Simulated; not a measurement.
# Te2Pb (3R (MoS2) bulk type): the dielectric function from several functionals, part 2 of 2

Aim: the dielectric function of Te2Pb (3R (MoS2) bulk type) in the independent-particle picture, and how it depends on the functional. The runs, in order: optics with PBE on 6×6×6; optics with r2SCAN on 6×6×6; optics with LDA on 6×6×6.

Plane waves, PAW; no local fields, no excitons; no spin-orbit coupling unless a run is so named. The steps go on from the part before.

**4. Optics, LDA**

Input file input.yaml:

```yaml
crystal:
  lattice:
    - [2.1681873077, 1.2518035258, 6.1015457562]
    - [-2.1681873077, 1.2518035258, 6.1015457562]
    - [0.0, -2.5036070515, 6.1015457562]
  atoms:
    - { symbol: Pb, position: [-0.0012524152, -0.0012524152, -0.0012524152] }
    - { symbol: Te, position: [0.4407994832, 0.4407994832, 0.4407994832] }
    - { symbol: Te, position: [0.2271195988, 0.2271195988, 0.2271195988] }
kpoints:
  mp_grid: { grid: [6, 6, 6] }
hamiltonian:
  xc: lda
scf:
  occupations: { method: fermi_dirac, width: 0.02 }
output:
  optics: { e_range: [0, 12], de: 0.05, sigma: 0.1 }
```

On the command line:

```console
dft run input.yaml --threads 4 --pin off --max-ram 3686MiB --backend cpu --events-out ev --progress --plain --runs-dir out
```

The log of the run:

```text
Warning: RAYON_NUM_THREADS=4 ignored (pool sized by the plan → 4); use --threads N
basis.fft_grid_basis auto: the FFT boxes are laid along the combinations [[1, 0, -1], [0, 1, -1], [0, 0, 1]] of the cell's own vectors, 4.336, 4.336 and 6.595 Å long. The dense box has 30×30×45 points. Along the cell's own vectors, as sized, it would have 45×45×45, 2.25 times as many. Of the 6 symmetry operations that the crystal satisfies within crystal.symmetry.tolerance (time reversal apart; of a slab, those that keep its plane) the dense box along the cell's own vectors carries 6, and the one as laid loses 4 of those. basis.fft_grid_basis: typed keeps the cell's own vectors: state it where this run's energies or levels are differenced outside the engine with another run's, or held beside a run that keeps those vectors.
Engine: dft, aarch64-unknown-linux-gnu
Pseudopotentials: kind: paw
Pseudopotential: Pb, paw, valence charge 14, recommended cutoff 420 eV (normal), Pb.paw
Pseudopotential: Te, paw, valence charge 16, recommended cutoff 420 eV (normal), Te.paw
Functional definition: SPW92
  exchange = slater_x
  correlation = pw_c
Crystal: 3 atoms, lattice volume = 99.363 Å³
Basis set: ecut = 420 eV, 1941 PW (Γ), FFT grids on a1−a3, a2−a3, a3
Bands: 28, of which v1, the nominal top of the filled ones, is band 23 counted from 1 (22 counted from 0)
Symmetry: 6 space group operations
Space group: R3m (ITA 160), of the structure as read, at distance tolerance 4.6e-5 Å
k-points: 32 of 216 (time reversal used)
Non-local potential: Pb, projectors of the file, l = 0: 2, l = 1: 2, l = 2: 2, l = 3: 2
Non-local potential: Te, projectors of the file, l = 0: 2, l = 1: 2, l = 2: 2, l = 3: 2
PAW form: soft (Blöchl's): semilocal exchange-correlation on the pseudo side does not see the compensation charge
PAW frozen core: Pb, regenerated for the run's functional, and the local potential with it (the file was generated under x = pbe(κ = 0.804, μ = 0.2195149727645171), c = pbe(β = 0.06672455060314922))
PAW frozen core: Te, regenerated for the run's functional, and the local potential with it (the file was generated under x = pbe(κ = 0.804, μ = 0.2195149727645171), c = pbe(β = 0.06672455060314922))
PAW one-centre angular grid: Pb, 590 points (default); XC on 64 Gauss nodes
PAW one-centre angular grid: Te, 590 points (default); XC on 64 Gauss nodes
Initial density: superposition of atomic densities (neutral atoms: chi_scale 0, normalization atom), corrected by the library's trained network
Initial wavefunctions: pseudopotential atomic-orbital guess
Functional: x = slater, c = lda
SCF iter   1: F=—  HF=-25256.733263 eV  |F-HF|=—  |Δ(HF+E_count)|=         —  Δρ=4.74e-3  dr2=1.82e-2  ethr=1.77e-3  ⟨swp⟩=8.0  Hψ=4267  notcnv=0
preconditioner: auto → LDOS  [metal: Δε(μ)=0.015 eV  Ē_g=12.715 eV  σ=0.020 eV  W_gap=0.19  n_scr=28 (ndim 8)  ℏωp=19.0 eV  f_vac=0.021  D(μ)=2.49/eV (n_scr^D=16)  β→1.0]
SCF iter   2: F=—  HF=-25256.725441 eV  |F-HF|=—  |Δ(HF+E_count)|=   7.82e-3  Δρ=1.58e-3  dr2=2.74e-3  ethr=3.97e-5  ⟨swp⟩=4.0  Hψ=2154  notcnv=0  defer=12
SCF iter   3: F=—  HF=-25256.724469 eV  |F-HF|=—  |Δ(HF+E_count)|=   9.72e-4  Δρ=6.25e-4  dr2=5.91e-4  ethr=5.96e-6  ⟨swp⟩=2.0  Hψ=1768  notcnv=0  defer=12
SCF iter   4: F=—  HF=-25256.724313 eV  |F-HF|=—  |Δ(HF+E_count)|=   1.56e-4  Δρ=1.97e-4  dr2=9.12e-5  ethr=1.28e-6  ⟨swp⟩=2.8  Hψ=1528  notcnv=0  defer=12
SCF iter   5: F=—  HF=-25256.724295 eV  |F-HF|=—  |Δ(HF+E_count)|=   1.88e-5  Δρ=8.71e-5  dr2=1.15e-5  ethr=1.98e-7  ⟨swp⟩=2.0  Hψ=1450  notcnv=0  defer=12
SCF iter   6: F=—  HF=-25256.724291 eV  |F-HF|=—  |Δ(HF+E_count)|=   3.80e-6  Δρ=1.41e-5  dr2=2.02e-7  ethr=2.51e-8  ⟨swp⟩=2.0  Hψ=1460  notcnv=0  defer=12
SCF iter   7: F=—  HF=-25256.724294 eV  |F-HF|=—  |Δ(HF+E_count)|=   2.99e-6  Δρ=4.52e-6  dr2=1.85e-8  ethr=4.40e-10  ⟨swp⟩=2.0  Hψ=1628  notcnv=0  defer=12
SCF iter   8: F=—  HF=-25256.724294 eV  |F-HF|=—  |Δ(HF+E_count)|=  2.58e-10  Δρ=1.07e-6  dr2=7.92e-10  ethr=4.02e-11  ⟨swp⟩=2.0  Hψ=1620  notcnv=0  defer=12
SCF iter   9: F=—  HF=-25256.724294 eV  |F-HF|=—  |Δ(HF+E_count)|=  4.73e-11  Δρ=3.17e-7  dr2=1.18e-10  ethr=1.72e-12  ⟨swp⟩=2.0  Hψ=1624  notcnv=0  defer=12
SCF iter  10: F=-25256.724294 eV  HF=-25256.724294 eV  |F-HF|=0.00e0  |Δ(HF+E_count)|=  2.91e-11  Δρ=7.32e-8  dr2=5.21e-12  ethr=1.00e-12  ⟨swp⟩=3.8  Hψ=3022  notcnv=0
SCF 1 converged in 10 iterations: F = -25256.724294 eV  dr2 = 5.21e-12
Optics k sum: 0 of 32 k-points
[...]
SCF converged after 10 iterations
Free energy (F): -25256.724294 eV
Harris-Foulkes:  -25256.724294 eV  (|F-HF|=0.00e0)
Internal energy: -25256.721283 eV  (E = F + TS)
E sigma→0 (E₀):  -25256.722789 eV
Entropy (-TS):   -0.003011 eV (-1.004 meV/atom)
Fermi energy:    8.643012 eV
--- Per-component energies (eV) ---
  E_band       = -584.083682
  E_kinetic    = 651.888476
  E_local      = -3620.978500  (includes V_loc(G=0)·N_el)
  E_nonlocal   = -255.835690
  E_hartree    = 2042.164981
  E_xc         = -466.410718
  E_vxc        = -342.615530  (∫ρ·V_xc dr)
  E_paw        = -19122.053856  (= ΣΔE_a)
  E_vpaw       = -1100.872068  (= ΣTr[D̂ρ^β])
  E_aug_tail   = -0.000375  (compensation charges beyond the density's cutoff)
  E_ewald      = -4486.775209
  E_core_change = 1.279609  (= ΣΔE_core)
  E_smearing   = -0.003011  (= −TS)
  E_closure    = -0.000000  (closes the sum)
  Σ components = -25256.724294   (vs F -25256.724294, Δ=0.00e0)
--- Band table (eV; the first three rows and the last of 32) ---
  k-point 0: bands = ["-28.0943", "-28.0788", "-28.0788", "-28.0287", "-28.0287", "-27.9933", "-27.9804", "-27.9804", "-27.9487", "-27.9487", "-7.9888", "-7.9888", "-7.9690", "-7.9690", "-7.9660", "-4.0692", "-1.4916", "0.6910", "7.0383", "7.4616", "7.4616", "7.9769", "8.0248", "8.0248", "11.5628", "11.5628", "12.7498", "14.7564"]
  k-point 1: bands = ["-28.0942", "-28.0789", "-28.0787", "-28.0284", "-28.0282", "-27.9931", "-27.9810", "-27.9805", "-27.9487", "-27.9484", "-7.9934", "-7.9801", "-7.9792", "-7.9707", "-7.9602", "-3.8360", "-1.4757", "0.8058", "5.5015", "6.1837", "7.1189", "7.8364", "8.5694", "9.3988", "11.1569", "11.9668", "12.1832", "14.2882"]
  k-point 2: bands = ["-28.0939", "-28.0790", "-28.0784", "-28.0279", "-28.0273", "-27.9926", "-27.9823", "-27.9808", "-27.9488", "-27.9478", "-8.0053", "-8.0003", "-7.9745", "-7.9593", "-7.9477", "-3.2187", "-1.4820", "0.6969", "4.4655", "5.3252", "6.6900", "7.3469", "7.7529", "9.2456", "10.5265", "12.5498", "12.7516", "14.8058"]
  k-point 31: bands = ["-28.0946", "-28.0789", "-28.0789", "-28.0287", "-28.0287", "-27.9931", "-27.9803", "-27.9803", "-27.9487", "-27.9487", "-7.9889", "-7.9889", "-7.9688", "-7.9688", "-7.9644", "-3.3982", "-2.9622", "2.0951", "6.0839", "7.0216", "7.0216", "8.7937", "8.7937", "9.4548", "11.1776", "11.1844", "11.1844", "12.6783"]
```

Wall time 72 s (4 threads of Arm Neoverse V1, shared host); peak memory 0.83 GiB.

optics.tsv begins:

```
# eps2_relative_error = 0.0027
# drude_weight_relative_error = 0.0056
# drude_damping_ev = 0e0
# drude_plasma_energy_squared_ev2(xx yy zz xy xz yz) = 20.035318 20.035318 60.846909 0.000000 -0.000000 0.000000
# drude_plasma_energy_ev(xx yy zz) = 4.476083 4.476083 7.800443
# f_sum_n_eff(xx yy zz) = 13.881403 13.881403 14.780095 of n_electrons = 46.000000
# n_bands = 28
# valid_up_to_ev = 3.618487
```

The dielectric function from optics.tsv (yy equals xx), one row in 2, cut at 3.6 eV, above which the bands summed leave lines out:

```
E (eV)  ε₂ xx   ε₂ zz     ε₁ xx      ε₁ zz
  0.05  22.95   36.26  -7903.10  -24099.00
  0.15  46.87   92.02   -804.35   -2484.20
  0.25  57.73  160.63   -256.21    -790.70
  0.35  57.72  188.03   -120.40    -393.64
  0.45  53.26  182.37    -67.15    -246.28
  0.55  51.11  182.24    -43.95    -204.97
  0.65  46.74  137.93    -33.28    -201.41
  0.75  42.86   86.94    -27.32    -173.97
  0.85  38.78   59.01    -25.28    -142.37
  0.95  32.98   40.17    -24.59    -119.96
  1.05  26.23   25.28    -22.85     -99.14
  1.15  20.46   16.71    -19.31     -80.66
  1.25  16.70   12.14    -15.52     -66.09
  1.35  14.04    9.57    -12.14     -54.90
  1.45  12.29    7.99     -8.87     -46.30
  1.55  11.71    6.68     -6.20     -39.61
  1.65  11.51    5.28     -4.60     -33.86
  1.75  11.14    4.36     -3.64     -28.34
  1.85  10.33    4.48     -3.19     -23.47
  1.95   8.53    5.22     -2.25     -19.87
  2.05   7.11    5.75      0.14     -17.33
  2.15   7.04    5.96      2.95     -15.12
  2.25   8.15    6.28      5.57     -12.98
  2.35  10.51    6.89      7.32     -11.13
  2.45  13.22    7.85      7.51      -9.62
  2.55  15.39    9.12      6.52      -8.92
  2.65  16.78    9.96      4.83      -9.13
  2.75  17.05   10.03      2.87      -9.59
  2.85  16.27    9.62      1.62      -9.82
  2.95  15.54    9.12      1.76      -9.83
  3.05  16.59    8.50      2.57      -9.76
  3.15  18.95    7.81      1.09      -9.46
  3.25  19.41    7.30     -1.99      -8.94
  3.35  18.23    6.98     -4.62      -8.45
  3.45  16.50    6.84     -6.08      -8.01
  3.55  14.95    6.85     -7.18      -7.81
```

Tallest peaks of ε₂ in the range shown (mean of the periodic axes): 101.2 at 0.35 eV, 96.8 at 0.50 eV, 15.5 at 3.20 eV.

**5. The levels side by side**

| level | mesh | tallest peak of ε₂ | time |
| --- | --- | --- | --- |
| PBE | 6×6×6 | 99.0 at 0.35 eV (complete to 3.5 eV) | 56 s |
| r2SCAN | 6×6×6 | 91.4 at 0.35 eV (complete to 4.0 eV) | 2.1 min |
| LDA | 6×6×6 | 101.2 at 0.35 eV (complete to 3.6 eV) | 72 s |

**6. Summary of results**

What follows sums up all 2 parts.

| quantity | value |
| --- | --- |
| tallest peak of ε₂, PBE | 99.0 at 0.35 eV (complete to 3.5 eV) |
| tallest peak of ε₂, r2SCAN | 91.4 at 0.35 eV (complete to 4.0 eV) |
| tallest peak of ε₂, LDA | 101.2 at 0.35 eV (complete to 3.6 eV) |

**Reading.** The bands overlap (by 1.3 to 1.4 eV on the mesh), so no ε∞ is quoted there; free carriers add a Drude term, which without damping shows in ε₁ alone. For such bands the peaks and the Drude weight on a 6×6×6 mesh aren't converged.
